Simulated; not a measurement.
**216-atom supercell of zincblende GaP**

What do PBEsol, HSE06 and r²SCAN give for the perfect crystal in this cell, and at what cost?

All numbers are computed with an electronic-structure code (PAW, plane waves).

### Step 1. The starting cell

216 atoms (108 Ga, 108 P); a = 16.315 Å, b = 16.315 Å, c = 16.315 Å, α = 90.00°, β = 90.00°, γ = 90.00°.

The runs, in order: (2) PBEsol single point at the single k point (¼, ¼, ¼), on 1 × NVIDIA GB200 with 8 threads of Arm Neoverse-V2; (3) HSE06 single point at the single k point (¼, ¼, ¼), on 1 × NVIDIA GB200 with 8 threads of Arm Neoverse-V2; (4) r²SCAN single point at the single k point (¼, ¼, ¼), on 1 × NVIDIA GB200 with 8 threads of Arm Neoverse-V2.

### Step 2. Single point with PBEsol

in.yaml reads:

```yaml
crystal:
  lattice:
    - [16.315463, 0.000000, 0.000000]
    - [0.000000, 16.315463, 0.000000]
    - [0.000000, 0.000000, 16.315463]
  atoms:
    - { symbol: Ga, position: [0.000000, 0.000000, 0.000000] }
    - { symbol: Ga, position: [0.000000, 0.000000, 0.333333] }
    - { symbol: Ga, position: [0.000000, 0.000000, 0.666667] }
    - { symbol: Ga, position: [0.000000, 0.333333, 0.000000] }
    - { symbol: Ga, position: [0.000000, 0.333333, 0.333333] }
    - { symbol: Ga, position: [0.000000, 0.333333, 0.666667] }
    - { symbol: Ga, position: [0.000000, 0.666667, 0.000000] }
    - { symbol: Ga, position: [0.000000, 0.666667, 0.333333] }
    - { symbol: Ga, position: [0.000000, 0.666667, 0.666667] }
    - { symbol: Ga, position: [0.333333, 0.000000, 0.000000] }
    - { symbol: Ga, position: [0.333333, 0.000000, 0.333333] }
    - { symbol: Ga, position: [0.333333, 0.000000, 0.666667] }
    - { symbol: Ga, position: [0.333333, 0.333333, 0.000000] }
    - { symbol: Ga, position: [0.333333, 0.333333, 0.333333] }
    - { symbol: Ga, position: [0.333333, 0.333333, 0.666667] }
    - { symbol: Ga, position: [0.333333, 0.666667, 0.000000] }
    - { symbol: Ga, position: [0.333333, 0.666667, 0.333333] }
    - { symbol: Ga, position: [0.333333, 0.666667, 0.666667] }
    - { symbol: Ga, position: [0.666667, 0.000000, 0.000000] }
    - { symbol: Ga, position: [0.666667, 0.000000, 0.333333] }
    - { symbol: Ga, position: [0.666667, 0.000000, 0.666667] }
    - { symbol: Ga, position: [0.666667, 0.333333, 0.000000] }
    - { symbol: Ga, position: [0.666667, 0.333333, 0.333333] }
    - { symbol: Ga, position: [0.666667, 0.333333, 0.666667] }
    - { symbol: Ga, position: [0.666667, 0.666667, 0.000000] }
    - { symbol: Ga, position: [0.666667, 0.666667, 0.333333] }
    - { symbol: Ga, position: [0.666667, 0.666667, 0.666667] }
    - { symbol: Ga, position: [0.166667, 0.166667, 0.000000] }
    - { symbol: Ga, position: [0.166667, 0.166667, 0.333333] }
    - { symbol: Ga, position: [0.166667, 0.166667, 0.666667] }
    - { symbol: Ga, position: [0.166667, 0.500000, 0.000000] }
    - { symbol: Ga, position: [0.166667, 0.500000, 0.333333] }
    - { symbol: Ga, position: [0.166667, 0.500000, 0.666667] }
    - { symbol: Ga, position: [0.166667, 0.833333, 0.000000] }
    - { symbol: Ga, position: [0.166667, 0.833333, 0.333333] }
    - { symbol: Ga, position: [0.166667, 0.833333, 0.666667] }
    - { symbol: Ga, position: [0.500000, 0.166667, 0.000000] }
    - { symbol: Ga, position: [0.500000, 0.166667, 0.333333] }
    - { symbol: Ga, position: [0.500000, 0.166667, 0.666667] }
    - { symbol: Ga, position: [0.500000, 0.500000, 0.000000] }
    - { symbol: Ga, position: [0.500000, 0.500000, 0.333333] }
    - { symbol: Ga, position: [0.500000, 0.500000, 0.666667] }
    - { symbol: Ga, position: [0.500000, 0.833333, 0.000000] }
    - { symbol: Ga, position: [0.500000, 0.833333, 0.333333] }
    - { symbol: Ga, position: [0.500000, 0.833333, 0.666667] }
    - { symbol: Ga, position: [0.833333, 0.166667, 0.000000] }
    - { symbol: Ga, position: [0.833333, 0.166667, 0.333333] }
    - { symbol: Ga, position: [0.833333, 0.166667, 0.666667] }
    - { symbol: Ga, position: [0.833333, 0.500000, 0.000000] }
    - { symbol: Ga, position: [0.833333, 0.500000, 0.333333] }
    - { symbol: Ga, position: [0.833333, 0.500000, 0.666667] }
    - { symbol: Ga, position: [0.833333, 0.833333, 0.000000] }
    - { symbol: Ga, position: [0.833333, 0.833333, 0.333333] }
    - { symbol: Ga, position: [0.833333, 0.833333, 0.666667] }
    - { symbol: Ga, position: [0.166667, 0.000000, 0.166667] }
    - { symbol: Ga, position: [0.166667, 0.000000, 0.500000] }
    - { symbol: Ga, position: [0.166667, 0.000000, 0.833333] }
    - { symbol: Ga, position: [0.166667, 0.333333, 0.166667] }
    - { symbol: Ga, position: [0.166667, 0.333333, 0.500000] }
    - { symbol: Ga, position: [0.166667, 0.333333, 0.833333] }
    - { symbol: Ga, position: [0.166667, 0.666667, 0.166667] }
    - { symbol: Ga, position: [0.166667, 0.666667, 0.500000] }
    - { symbol: Ga, position: [0.166667, 0.666667, 0.833333] }
    - { symbol: Ga, position: [0.500000, 0.000000, 0.166667] }
    - { symbol: Ga, position: [0.500000, 0.000000, 0.500000] }
    - { symbol: Ga, position: [0.500000, 0.000000, 0.833333] }
    - { symbol: Ga, position: [0.500000, 0.333333, 0.166667] }
    - { symbol: Ga, position: [0.500000, 0.333333, 0.500000] }
    - { symbol: Ga, position: [0.500000, 0.333333, 0.833333] }
    - { symbol: Ga, position: [0.500000, 0.666667, 0.166667] }
    - { symbol: Ga, position: [0.500000, 0.666667, 0.500000] }
    - { symbol: Ga, position: [0.500000, 0.666667, 0.833333] }
    - { symbol: Ga, position: [0.833333, 0.000000, 0.166667] }
    - { symbol: Ga, position: [0.833333, 0.000000, 0.500000] }
    - { symbol: Ga, position: [0.833333, 0.000000, 0.833333] }
    - { symbol: Ga, position: [0.833333, 0.333333, 0.166667] }
    - { symbol: Ga, position: [0.833333, 0.333333, 0.500000] }
    - { symbol: Ga, position: [0.833333, 0.333333, 0.833333] }
    - { symbol: Ga, position: [0.833333, 0.666667, 0.166667] }
    - { symbol: Ga, position: [0.833333, 0.666667, 0.500000] }
    - { symbol: Ga, position: [0.833333, 0.666667, 0.833333] }
    - { symbol: Ga, position: [0.000000, 0.166667, 0.166667] }
    - { symbol: Ga, position: [0.000000, 0.166667, 0.500000] }
    - { symbol: Ga, position: [0.000000, 0.166667, 0.833333] }
    - { symbol: Ga, position: [0.000000, 0.500000, 0.166667] }
    - { symbol: Ga, position: [0.000000, 0.500000, 0.500000] }
    - { symbol: Ga, position: [0.000000, 0.500000, 0.833333] }
    - { symbol: Ga, position: [0.000000, 0.833333, 0.166667] }
    - { symbol: Ga, position: [0.000000, 0.833333, 0.500000] }
    - { symbol: Ga, position: [0.000000, 0.833333, 0.833333] }
    - { symbol: Ga, position: [0.333333, 0.166667, 0.166667] }
    - { symbol: Ga, position: [0.333333, 0.166667, 0.500000] }
    - { symbol: Ga, position: [0.333333, 0.166667, 0.833333] }
    - { symbol: Ga, position: [0.333333, 0.500000, 0.166667] }
    - { symbol: Ga, position: [0.333333, 0.500000, 0.500000] }
    - { symbol: Ga, position: [0.333333, 0.500000, 0.833333] }
    - { symbol: Ga, position: [0.333333, 0.833333, 0.166667] }
    - { symbol: Ga, position: [0.333333, 0.833333, 0.500000] }
    - { symbol: Ga, position: [0.333333, 0.833333, 0.833333] }
    - { symbol: Ga, position: [0.666667, 0.166667, 0.166667] }
    - { symbol: Ga, position: [0.666667, 0.166667, 0.500000] }
    - { symbol: Ga, position: [0.666667, 0.166667, 0.833333] }
    - { symbol: Ga, position: [0.666667, 0.500000, 0.166667] }
    - { symbol: Ga, position: [0.666667, 0.500000, 0.500000] }
    - { symbol: Ga, position: [0.666667, 0.500000, 0.833333] }
    - { symbol: Ga, position: [0.666667, 0.833333, 0.166667] }
    - { symbol: Ga, position: [0.666667, 0.833333, 0.500000] }
    - { symbol: Ga, position: [0.666667, 0.833333, 0.833333] }
    - { symbol: P, position: [0.083333, 0.083333, 0.083333] }
    - { symbol: P, position: [0.083333, 0.083333, 0.416667] }
    - { symbol: P, position: [0.083333, 0.083333, 0.750000] }
    - { symbol: P, position: [0.083333, 0.416667, 0.083333] }
    - { symbol: P, position: [0.083333, 0.416667, 0.416667] }
    - { symbol: P, position: [0.083333, 0.416667, 0.750000] }
    - { symbol: P, position: [0.083333, 0.750000, 0.083333] }
    - { symbol: P, position: [0.083333, 0.750000, 0.416667] }
    - { symbol: P, position: [0.083333, 0.750000, 0.750000] }
    - { symbol: P, position: [0.416667, 0.083333, 0.083333] }
    - { symbol: P, position: [0.416667, 0.083333, 0.416667] }
    - { symbol: P, position: [0.416667, 0.083333, 0.750000] }
    - { symbol: P, position: [0.416667, 0.416667, 0.083333] }
    - { symbol: P, position: [0.416667, 0.416667, 0.416667] }
    - { symbol: P, position: [0.416667, 0.416667, 0.750000] }
    - { symbol: P, position: [0.416667, 0.750000, 0.083333] }
    - { symbol: P, position: [0.416667, 0.750000, 0.416667] }
    - { symbol: P, position: [0.416667, 0.750000, 0.750000] }
    - { symbol: P, position: [0.750000, 0.083333, 0.083333] }
    - { symbol: P, position: [0.750000, 0.083333, 0.416667] }
    - { symbol: P, position: [0.750000, 0.083333, 0.750000] }
    - { symbol: P, position: [0.750000, 0.416667, 0.083333] }
    - { symbol: P, position: [0.750000, 0.416667, 0.416667] }
    - { symbol: P, position: [0.750000, 0.416667, 0.750000] }
    - { symbol: P, position: [0.750000, 0.750000, 0.083333] }
    - { symbol: P, position: [0.750000, 0.750000, 0.416667] }
    - { symbol: P, position: [0.750000, 0.750000, 0.750000] }
    - { symbol: P, position: [0.250000, 0.250000, 0.083333] }
    - { symbol: P, position: [0.250000, 0.250000, 0.416667] }
    - { symbol: P, position: [0.250000, 0.250000, 0.750000] }
    - { symbol: P, position: [0.250000, 0.583333, 0.083333] }
    - { symbol: P, position: [0.250000, 0.583333, 0.416667] }
    - { symbol: P, position: [0.250000, 0.583333, 0.750000] }
    - { symbol: P, position: [0.250000, 0.916667, 0.083333] }
    - { symbol: P, position: [0.250000, 0.916667, 0.416667] }
    - { symbol: P, position: [0.250000, 0.916667, 0.750000] }
    - { symbol: P, position: [0.583333, 0.250000, 0.083333] }
    - { symbol: P, position: [0.583333, 0.250000, 0.416667] }
    - { symbol: P, position: [0.583333, 0.250000, 0.750000] }
    - { symbol: P, position: [0.583333, 0.583333, 0.083333] }
    - { symbol: P, position: [0.583333, 0.583333, 0.416667] }
    - { symbol: P, position: [0.583333, 0.583333, 0.750000] }
    - { symbol: P, position: [0.583333, 0.916667, 0.083333] }
    - { symbol: P, position: [0.583333, 0.916667, 0.416667] }
    - { symbol: P, position: [0.583333, 0.916667, 0.750000] }
    - { symbol: P, position: [0.916667, 0.250000, 0.083333] }
    - { symbol: P, position: [0.916667, 0.250000, 0.416667] }
    - { symbol: P, position: [0.916667, 0.250000, 0.750000] }
    - { symbol: P, position: [0.916667, 0.583333, 0.083333] }
    - { symbol: P, position: [0.916667, 0.583333, 0.416667] }
    - { symbol: P, position: [0.916667, 0.583333, 0.750000] }
    - { symbol: P, position: [0.916667, 0.916667, 0.083333] }
    - { symbol: P, position: [0.916667, 0.916667, 0.416667] }
    - { symbol: P, position: [0.916667, 0.916667, 0.750000] }
    - { symbol: P, position: [0.250000, 0.083333, 0.250000] }
    - { symbol: P, position: [0.250000, 0.083333, 0.583333] }
    - { symbol: P, position: [0.250000, 0.083333, 0.916667] }
    - { symbol: P, position: [0.250000, 0.416667, 0.250000] }
    - { symbol: P, position: [0.250000, 0.416667, 0.583333] }
    - { symbol: P, position: [0.250000, 0.416667, 0.916667] }
    - { symbol: P, position: [0.250000, 0.750000, 0.250000] }
    - { symbol: P, position: [0.250000, 0.750000, 0.583333] }
    - { symbol: P, position: [0.250000, 0.750000, 0.916667] }
    - { symbol: P, position: [0.583333, 0.083333, 0.250000] }
    - { symbol: P, position: [0.583333, 0.083333, 0.583333] }
    - { symbol: P, position: [0.583333, 0.083333, 0.916667] }
    - { symbol: P, position: [0.583333, 0.416667, 0.250000] }
    - { symbol: P, position: [0.583333, 0.416667, 0.583333] }
    - { symbol: P, position: [0.583333, 0.416667, 0.916667] }
    - { symbol: P, position: [0.583333, 0.750000, 0.250000] }
    - { symbol: P, position: [0.583333, 0.750000, 0.583333] }
    - { symbol: P, position: [0.583333, 0.750000, 0.916667] }
    - { symbol: P, position: [0.916667, 0.083333, 0.250000] }
    - { symbol: P, position: [0.916667, 0.083333, 0.583333] }
    - { symbol: P, position: [0.916667, 0.083333, 0.916667] }
    - { symbol: P, position: [0.916667, 0.416667, 0.250000] }
    - { symbol: P, position: [0.916667, 0.416667, 0.583333] }
    - { symbol: P, position: [0.916667, 0.416667, 0.916667] }
    - { symbol: P, position: [0.916667, 0.750000, 0.250000] }
    - { symbol: P, position: [0.916667, 0.750000, 0.583333] }
    - { symbol: P, position: [0.916667, 0.750000, 0.916667] }
    - { symbol: P, position: [0.083333, 0.250000, 0.250000] }
    - { symbol: P, position: [0.083333, 0.250000, 0.583333] }
    - { symbol: P, position: [0.083333, 0.250000, 0.916667] }
    - { symbol: P, position: [0.083333, 0.583333, 0.250000] }
    - { symbol: P, position: [0.083333, 0.583333, 0.583333] }
    - { symbol: P, position: [0.083333, 0.583333, 0.916667] }
    - { symbol: P, position: [0.083333, 0.916667, 0.250000] }
    - { symbol: P, position: [0.083333, 0.916667, 0.583333] }
    - { symbol: P, position: [0.083333, 0.916667, 0.916667] }
    - { symbol: P, position: [0.416667, 0.250000, 0.250000] }
    - { symbol: P, position: [0.416667, 0.250000, 0.583333] }
    - { symbol: P, position: [0.416667, 0.250000, 0.916667] }
    - { symbol: P, position: [0.416667, 0.583333, 0.250000] }
    - { symbol: P, position: [0.416667, 0.583333, 0.583333] }
    - { symbol: P, position: [0.416667, 0.583333, 0.916667] }
    - { symbol: P, position: [0.416667, 0.916667, 0.250000] }
    - { symbol: P, position: [0.416667, 0.916667, 0.583333] }
    - { symbol: P, position: [0.416667, 0.916667, 0.916667] }
    - { symbol: P, position: [0.750000, 0.250000, 0.250000] }
    - { symbol: P, position: [0.750000, 0.250000, 0.583333] }
    - { symbol: P, position: [0.750000, 0.250000, 0.916667] }
    - { symbol: P, position: [0.750000, 0.583333, 0.250000] }
    - { symbol: P, position: [0.750000, 0.583333, 0.583333] }
    - { symbol: P, position: [0.750000, 0.583333, 0.916667] }
    - { symbol: P, position: [0.750000, 0.916667, 0.250000] }
    - { symbol: P, position: [0.750000, 0.916667, 0.583333] }
    - { symbol: P, position: [0.750000, 0.916667, 0.916667] }
  symmetry: { detect: false }
kpoints:
  mp_grid: { grid: [1, 1, 1], shift: [0.25, 0.25, 0.25] }
hamiltonian:
  xc: pbesol
scf:
  occupations: { method: fermi_dirac, width: 0.01 }
output:
  forces: true
  eigenvalues: true
  stress: true
  populations: true
  eigenstates: { kpoints: [[0.25, 0.25, 0.25]], e_range: [-6.0, 6.0], localisation: true }
```

Started as:

```bash
dft run in.yaml --threads 8 --pin off --max-ram 118750MiB --runs-dir r --events-out ev --progress --plain --backend cuda --devices 0, --max-vram 170GiB
```

Only the run's report was kept, not its log:

```csv
item,value
plane waves,84823
k points,1
bands,1188
electrons,1944
SCF iterations,9
free energy (eV),-484278.2002
E at zero smearing (eV),-484278.2002
Fermi energy (eV),7.839
largest force (eV/Å),0.001 on atom 27
pressure (GPa),0.00
```

It took 1.8 min on 1 × NVIDIA GB200 with 8 threads of Arm Neoverse-V2, shared host; peak host memory 13 GiB.

At the single k point (¼, ¼, ¼) the filled levels end at 6.964 eV and the empty ones begin at 8.718 eV, a spacing of 1.75 eV.

Frontier states and how far they spread:

```csv
level (eV),spin,filling,atoms sharing it,main element,its share,largest atom
0.00,both,2.00,171.3,P,0.76,–
0.00,both,2.00,171.3,P,0.76,–
1.75,both,0.00,212.5,Ga,0.54,–
1.75,both,0.00,212.5,Ga,0.54,–
1.75,both,0.00,213.4,Ga,0.54,–
1.77,both,0.00,215.9,Ga,0.51,–
1.87,both,0.00,214.6,Ga,0.53,–
1.87,both,0.00,214.8,Ga,0.53,–
```

### Step 3. HSE06 on the same atoms

Changes to in.yaml since step 2:

```diff
@@ -226,3 +226,3 @@
 hamiltonian:
-  xc: pbesol
+  xc: hse06
 scf:
@@ -232,3 +232,2 @@
   eigenvalues: true
-  stress: true
   populations: true
```

Started as:

```bash
dft run in.yaml --threads 8 --pin off --max-ram 118750MiB --runs-dir r --events-out ev --progress --plain --backend cuda --devices 0, --max-vram 170GiB
```

From the report of the run (the log itself wasn't saved):

```csv
item,value
plane waves,84823
k points,1
bands,1188
electrons,1944
SCF iterations,23
outer exchange loops,3
free energy (eV),-490385.8745
E at zero smearing (eV),-490385.8745
Fermi energy (eV),7.892
largest force (eV/Å),0.001 on atom 27
```

It took 10 min on 1 × NVIDIA GB200 with 8 threads of Arm Neoverse-V2, shared host; peak host memory 26 GiB.

At the single k point (¼, ¼, ¼) the filled levels end at 6.614 eV and the empty ones begin at 9.174 eV, a spacing of 2.56 eV.

The states next to the gap (eigenstates.tsv), from the top filled level:

```csv
level (eV),spin,filling,atoms sharing it,main element,its share,largest atom
0.00,both,2.00,171.8,P,0.75,–
0.00,both,2.00,171.8,P,0.75,–
2.56,both,0.00,212.7,Ga,0.55,–
2.56,both,0.00,212.8,Ga,0.55,–
2.56,both,0.00,213.0,Ga,0.55,–
2.69,both,0.00,214.8,Ga,0.54,–
2.69,both,0.00,214.8,Ga,0.54,–
2.69,both,0.00,214.9,Ga,0.54,–
```

### Step 4. r²SCAN single point

Changes to in.yaml since step 3:

```diff
@@ -226,3 +226,3 @@
 hamiltonian:
-  xc: hse06
+  xc: r2scan
 scf:
```

Started as:

```bash
dft run in.yaml --threads 8 --pin off --max-ram 118750MiB --runs-dir r --events-out ev --progress --plain --backend cuda --devices 0, --max-vram 170GiB
```

The log of this run was not kept. Its report gave:

```csv
item,value
plane waves,110195
k points,1
bands,1188
electrons,1944
SCF iterations,9
free energy (eV),-491452.2925
E at zero smearing (eV),-491452.2925
Fermi energy (eV),7.937
largest force (eV/Å),0.001 on atom 14
```

Run time: 2.4 min. Hardware: 1 × NVIDIA GB200 with 8 threads of Arm Neoverse-V2, shared host; peak host memory 19 GiB.

At the single k point (¼, ¼, ¼) the filled levels end at 6.867 eV and the empty ones begin at 9.012 eV, a spacing of 2.14 eV.

Frontier states and how far they spread:

```csv
level (eV),spin,filling,atoms sharing it,main element,its share,largest atom
0.00,both,2.00,171.7,P,0.75,–
0.00,both,2.00,171.7,P,0.75,–
2.14,both,0.00,212.4,Ga,0.54,–
2.14,both,0.00,212.4,Ga,0.54,–
2.14,both,0.00,212.9,Ga,0.54,–
2.24,both,0.00,215.8,Ga,0.51,–
2.25,both,0.00,214.6,Ga,0.52,–
2.25,both,0.00,215.1,Ga,0.52,–
```

### Step 5. What came out

```
 level           time  top filled to lowest empty (eV)  energy (eV/atom)  pressure (GPa)
PBEsol  1.8 min (GPU)                             1.75        -2242.0287            0.00
 HSE06   10 min (GPU)                             2.56        -2270.3050               -
r²SCAN  2.4 min (GPU)                             2.14        -2275.2421               -
```

At the same k points, PBEsol gives a spacing 0.81 eV smaller and r²SCAN gives a spacing 0.42 eV smaller than the 2.56 eV of HSE06. The price of HSE06 is about 5.8 times the time of PBEsol here. With one k point the spacing samples only the states that fold onto it, so it can exceed the gap over the zone.
